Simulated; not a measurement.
Task: an atomisation energy of C₂H₆GeSe, SMILES [CH3][GeH2][CH]=[Se], with the DFT code, driven from Python. Give the script and its output. Use (for the species named): r2scan0, def2-SVP basis, multiplicity 1.

```xyz
10

C    -1.2075    0.7311   -0.1757
Ge    0.0849   -0.2955    0.7229
C     1.5282   -0.6140   -0.4789
Se    1.5249   -1.4120   -1.9573
H    -1.6150    0.2231   -1.1009
H    -2.1067    0.9792    0.4983
H    -0.7840    1.7458   -0.4939
H    -0.4950   -1.6275    1.1499
H     0.5963    0.4882    2.0169
H     2.5570   -0.2695   -0.1783
```

`run_tae.py`
```python
from collections import Counter

import dft as az
from ase import Atoms


def energy(molecule, charge=0, unpaired=0):
    calc = (
        molecule.calculation()
        .basis(gaussian='def2-SVP')
        .functional('r2scan0')
    )
    if charge:
        calc = calc.charge(charge)
    if unpaired:
        calc = calc.spin('collinear', total=unpaired)
    return calc.run(threads=1).report['free_energy_ev']

atoms = Atoms(['C', 'Ge', 'C', 'Se', 'H', 'H', 'H', 'H', 'H', 'H'], positions=[
    (-1.2075, 0.7311, -0.1757),
    (0.0849, -0.2955, 0.7229),
    (1.5282, -0.614, -0.4789),
    (1.5249, -1.412, -1.9573),
    (-1.615, 0.2231, -1.1009),
    (-2.1067, 0.9792, 0.4983),
    (-0.784, 1.7458, -0.4939),
    (-0.495, -1.6275, 1.1499),
    (0.5963, 0.4882, 2.0169),
    (2.557, -0.2695, -0.1783),
])
molecule = az.Crystal.molecule_from_ase(atoms)

unpaired = {'C': 2, 'Ge': 2, 'Se': 2, 'H': 1}
counts = Counter(site.symbol for site in molecule.cartesian_sites)
atom_energy = {s: energy(az.Crystal.molecule().atom(s, (0, 0, 0)), 0, unpaired[s]) for s in counts}
whole = energy(molecule, 0, 0)
for s, e in atom_energy.items():
    print(f'{s:2s} x{counts[s]}  {e:14.5f} eV')
print(f'C2H6GeSe: {whole:.5f} eV')
split = sum(counts[s] * e for s, e in atom_energy.items()) - whole
print(f'atomisation energy (no zero-point term): {23.060548 * split:.1f} kcal/mol, {split / sum(counts.values()):.3f} eV an atom')
```

```console
$ python run_tae.py
C  x2     -1028.27257 eV
Ge x1    -56508.00678 eV
Se x1    -65339.52671 eV
H  x6       -13.58464 eV
C2H6GeSe: -124019.02018 eV
atomisation energy (no zero-point term): 771.0 kcal/mol, 3.343 eV an atom
```

771.0 kcal/mol from the electronic energies, without the zero-point term.

What to keep in mind:
- These settings explore the input space; basis and method may be short of convergence.
- The geometry is a force-field or estimated start, not a minimum of this method, and the basis set is short of its limit. All parts are taken at fixed geometry, without zero-point energy.
- The spin-orbit lowering of heavy atoms is left out.
- Hardware and time: 14 s on 1 thread of Arm Neoverse V1 (shared host), peak memory 0.4 GiB.

(Lines on the test bed's own set-up are left out of the output.)
